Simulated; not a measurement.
# TaGeC: the cost of one run

Computed with an electronic-structure code (DFT PBE, scalar-relativistic, plane waves, PAW, unless a step's input says otherwise).

## 1. Starting point

The structure is trigonal, space group P3_212 (No. 153). Conventional cell: a = 4.911 Å, b = 4.911 Å, c = 6.701 Å, α = 90.00°, β = 90.00°, γ = 120.00°. Ta (site symmetry 2) is surrounded by 5 Si at 2.65 to 2.86 Å and 5 Ge at 2.66 to 2.89 Å. Si (site symmetry 2) is surrounded by 5 Ge at 2.62 to 2.88 Å and 5 Ta at 2.65 to 2.86 Å. Ge (site symmetry 2) is surrounded by 5 Si at 2.62 to 2.88 Å and 5 Ta at 2.66 to 2.89 Å.

Structure file:

```
Ta Si Ge
1.0
     4.91063    0.00000    0.00000
    -2.45532    4.25273    0.00000
     0.00000    0.00000    6.70064
Ta Si Ge
3 3 3
Direct
  0.33705 0.16852 0.50000
  0.83148 0.16852 0.16667
  0.83148 0.66295 0.83333
  0.00873 0.50437 0.50000
  0.49563 0.50437 0.16667
  0.49563 0.99127 0.83333
  0.65631 0.82815 0.50000
  0.17184 0.82815 0.16667
  0.17184 0.34369 0.83333
```

The structure comes from the Materials Project (structure only).

## 2. One element swapped, cell strained: Si → C, first probe

Against the listed cell: C takes all sites of Si, and lengths are scaled by 0.948 as a first guess of the size; strain xx, yy, zz, yz, xz, xy = -0.3, -0.3, -0.3, +0.0, +0.0, +0.0 %.

input.yaml reads:

```yaml
crystal:
  lattice:
    - [4.6411341782, 0.0, 0.0]
    - [-2.3205670891, 4.0193401007, 0.0]
    - [0.0, 0.0, 6.3329059265]
  atoms:
    - { symbol: Ta, position: [0.337048, 0.168524, 0.5] }
    - { symbol: Ta, position: [0.831476, 0.168524, 0.1666666667] }
    - { symbol: Ta, position: [0.831476, 0.662952, 0.8333333333] }
    - { symbol: C, position: [0.008733, 0.5043665, 0.5] }
    - { symbol: C, position: [0.4956335, 0.5043665, 0.1666666667] }
    - { symbol: C, position: [0.4956335, 0.991267, 0.8333333333] }
    - { symbol: Ge, position: [0.65631, 0.828155, 0.5] }
    - { symbol: Ge, position: [0.171845, 0.828155, 0.1666666667] }
    - { symbol: Ge, position: [0.171845, 0.34369, 0.8333333333] }
basis:
  ecutwfc: 420
kpoints:
  mp_grid: { grid: [6, 6, 4] }
hamiltonian:
  xc: pbe
scf:
  occupations: { method: gaussian, width: 0.1 }
output:
  forces: true
  stress: true
  eigenvalues: true
```

Q: Estimate wall time and peak memory on 2 threads of an x86-64 CPU, shared host.

About 4.9 s, with a peak of 0.49 GiB.
